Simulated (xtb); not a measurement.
# CH5GaN (SMILES [CH3][Ga][NH2]) at GFN0-xTB

What is the energy change on altering one bond length of CH5GaN at GFN0-xTB? 

The results are computed with xtb 6.7.1.

16 further runs of the same task are left out: 16 set aside as unsound or not needed.

**1. The system as given**

The species is CH5GaN (8 atoms), meant as a doublet with charge 0. As SMILES, `[CH3][Ga][NH2]`. Geometry: a GFN2-xTB relaxation, a rough one for these elements and not checked as a minimum. This is one conformer, not always the lowest.

Bond lengths: C1–Ga2 2.171 Å, Ga2–N3 1.905 Å, C1–H4 1.088 Å, C1–H5 1.088 Å, C1–H6 1.088 Å, N3–H7 1.016 Å, N3–H8 1.016 Å. Angles: C1–Ga2–N3 110.9°, Ga2–C1–H4 107.3°, Ga2–C1–H5 111.4°, Ga2–C1–H6 108.0°, Ga2–N3–H7 119.2°, Ga2–N3–H8 124.1°, H4–C1–H5 110.2°, H4–C1–H6 109.7°, H5–C1–H6 110.1°, H7–N3–H8 106.2°.

**2. Energy and forces at GFN0-xTB**

The input, in.coord:

```
$coord angs
     0.4815800     0.4068500    -1.3741600  C
    -1.0804700    -0.4580100    -0.1383700  Ga
    -0.5047700    -0.6155900     1.6710800  N
     0.9152700     1.2347000    -0.8163600  H
     0.0864600     0.7595700    -2.3242800  H
     1.2376100    -0.3570600    -1.5447600  H
    -0.1592100     0.2082700     2.1545000  H
    -0.9764700    -1.1787400     2.3723300  H
$end
```

Run with:

```bash
$ xtb in.coord --grad --json -u 1 --gfn 0 | tee run.log
```

Log:

```text
* xtb version 6.7.1
[...]
          :  # basis functions                  28          :
[...]
          :  # electrons                        17          :
[...]
 Zeroth order Hamiltonian       ...        0 min,  0.000 sec ( 15.686%)
[...]
         ::                     SUMMARY                     ::
         :::::::::::::::::::::::::::::::::::::::::::::::::::::
         :: total energy              -8.979543304494 Eh    ::
         :: gradient norm              0.027879320033 Eh/a0 ::
         :: HOMO-LUMO gap              4.423502973378 eV    ::
         ::.................................................::
         :: H0 energy                 -8.970491596928 Eh    ::
         :: repulsion energy           0.101497635524 Eh    ::
         :: electrostat energy        -0.109271122408 Eh    ::
         :: -> Gsolv                   0.000000000000 Eh    ::
         ::    -> Gsasa                0.000000000000 Eh    ::
         ::    -> Gshift               0.000000000000 Eh    ::
         :: dispersion energy         -0.001278220682 Eh    ::
         :: short-range corr.         -0.000000000000 Eh    ::
         :: add. restraining           0.000000000000 Eh    ::
         :: total charge               0.000000000000 e     ::
         :::::::::::::::::::::::::::::::::::::::::::::::::::::
[...]
         9        1.0000           -0.3470707              -9.4443 (HOMO)
        10                         -0.1845099              -5.0208 (LUMO)
[...]
     #   Z          covCN         q      C6AA      α(0)
     1   6 C        3.575    -0.509    37.150     8.941
     2  31 Ga       1.604     0.589   245.415    34.593
     3   7 N        2.522    -1.155    59.467    11.543
     4   1 H        0.925     0.133     1.509     1.921
     5   1 H        0.925     0.106     1.730     2.057
     6   1 H        0.925     0.131     1.531     1.935
     7   1 H        0.860     0.354     0.572     1.185
     8   1 H        0.860     0.351     0.580     1.193
[...]
     #   Z sym  total        # sym  WBO       # sym  WBO       # sym  WBO
 ---------------------------------------------------------------------------
     1   6 C    3.689 --     5 H    0.964     6 H    0.960     4 H    0.960
                             2 Ga   0.754
     2  31 Ga   1.441 --     1 C    0.754     3 N    0.603
     3   7 N    2.581 --     8 H    0.965     7 H    0.961     2 Ga   0.603
     4   1 H    0.984 --     1 C    0.960
     5   1 H    0.983 --     1 C    0.964
     6   1 H    0.984 --     1 C    0.960
     7   1 H    0.973 --     3 N    0.961
     8   1 H    0.974 --     3 N    0.965
 ---------------------------------------------------------------------------
[...]
          | TOTAL ENERGY               -8.979543304494 Eh   |
          | GRADIENT NORM               0.027879320033 Eh/α |
          | HOMO-LUMO GAP               4.423502973378 eV   |
           -------------------------------------------------
[...]
```

Standard error:

```text
normal termination of xtb
```

Wall time 0.025 s (1 thread of AMD EPYC 9R45 (Zen 5), shared host).

**3. The distorted shape, same level**

The input, .CHRG:

```
0
```

The input, .UHF:

```
1
```

The input, struc.xyz:

```xyz
8

C      0.42974     0.28325    -1.44669
Ga    -1.13231    -0.58161    -0.21090
N     -0.55661    -0.73919     1.59855
H      0.86343     1.11110    -0.88889
H      0.03462     0.63597    -2.39681
H      1.18577    -0.48066    -1.61729
H     -0.15921     0.20827     2.15450
H     -1.02831    -1.30234     2.29980
```

Run with:

```bash
$ xtb --gfn0 --json --grad --parallel 1 -- struc.xyz | tee run.log
```

Log:

```text
* xtb version 6.7.1
[...]
[WARNING] Please study the warnings concerning your input carefully
-1- prog_main_parseArguments: The use of '--gfn0' is discouraged, please use '--gfn 0' next time
########################################################################
[...]
          :  # basis functions                  28          :
[...]
          :  # electrons                        17          :
[...]
 Zeroth order Hamiltonian       ...        0 min,  0.000 sec ( 15.531%)
[...]
         ::                     SUMMARY                     ::
         :::::::::::::::::::::::::::::::::::::::::::::::::::::
         :: total energy              -8.967896488753 Eh    ::
         :: gradient norm              0.100776933054 Eh/a0 ::
         :: HOMO-LUMO gap              4.022509067297 eV    ::
         ::.................................................::
         :: H0 energy                 -8.949193060990 Eh    ::
         :: repulsion energy           0.086989996280 Eh    ::
         :: electrostat energy        -0.104412593696 Eh    ::
         :: -> Gsolv                   0.000000000000 Eh    ::
         ::    -> Gsasa                0.000000000000 Eh    ::
         ::    -> Gshift               0.000000000000 Eh    ::
         :: dispersion energy         -0.001280830347 Eh    ::
         :: short-range corr.         -0.000000000000 Eh    ::
         :: add. restraining           0.000000000000 Eh    ::
         :: total charge              -0.000000000000 e     ::
         :::::::::::::::::::::::::::::::::::::::::::::::::::::
[...]
         9        1.0000           -0.3474027              -9.4533 (HOMO)
        10                         -0.1995783              -5.4308 (LUMO)
[...]
     #   Z          covCN         q      C6AA      α(0)
     1   6 C        3.575    -0.511    37.239     8.952
     2  31 Ga       1.604     0.583   245.593    34.606
     3   7 N        2.476    -1.070    54.643    11.063
     4   1 H        0.925     0.134     1.505     1.919
     5   1 H        0.925     0.106     1.729     2.056
     6   1 H        0.925     0.130     1.535     1.937
     7   1 H        0.814     0.286     0.764     1.372
     8   1 H        0.860     0.343     0.599     1.213
[...]
     #   Z sym  total        # sym  WBO       # sym  WBO       # sym  WBO
 ---------------------------------------------------------------------------
     1   6 C    3.690 --     5 H    0.963     6 H    0.960     4 H    0.960
                             2 Ga   0.756
     2  31 Ga   1.471 --     1 C    0.756     3 N    0.616
     3   7 N    2.580 --     8 H    0.967     7 H    0.947     2 Ga   0.616
     4   1 H    0.984 --     1 C    0.960
     5   1 H    0.983 --     1 C    0.963
     6   1 H    0.984 --     1 C    0.960
     7   1 H    0.971 --     3 N    0.947
     8   1 H    0.975 --     3 N    0.967
 ---------------------------------------------------------------------------
[...]
          | TOTAL ENERGY               -8.967896488753 Eh   |
          | GRADIENT NORM               0.100776933054 Eh/α |
          | HOMO-LUMO GAP               4.022509067297 eV   |
           -------------------------------------------------
[...]
```

Standard error:

```text
normal termination of xtb
```

Run time: 0.021 s. Hardware: 1 thread of AMD EPYC 9R45 (Zen 5), shared host.

**4. Summary of results**

Level: GFN0-xTB.

```
                                                         quantity         value
                                        first shape: total energy   -8.97954 Eh
                                       first shape: dipole moment        3.88 D
                         first shape: HOMO energy (partly filled)      -9.44 eV
                                         first shape: LUMO energy      -5.02 eV
                                   first shape: dispersion energy  -3.36 kJ/mol
                            first shape: largest force on an atom    1.023 eV/Å
                      first shape: mean polarisability (D4 model)    63.4 bohr³
                                    distorted shape: total energy   -8.96790 Eh
                                   distorted shape: dipole moment        3.90 D
                     distorted shape: HOMO energy (partly filled)      -9.45 eV
                                     distorted shape: LUMO energy      -5.43 eV
                               distorted shape: dispersion energy  -3.36 kJ/mol
                        distorted shape: largest force on an atom    3.745 eV/Å
                  distorted shape: mean polarisability (D4 model)    63.1 bohr³
energy change with the N3–H7 bond stretched from 1.016 to 1.168 Å      0.317 eV
```

**Reading.** With the N3–H7 bond stretched from 1.016 to 1.168 Å the energy rises by 0.32 eV (30.6 kJ/mol). The first shape isn't relaxed at this level, so the change isn't measured from a minimum. The largest force (first shape) is 1.02 eV/Å: the shape isn't a stationary point for this species at this level.
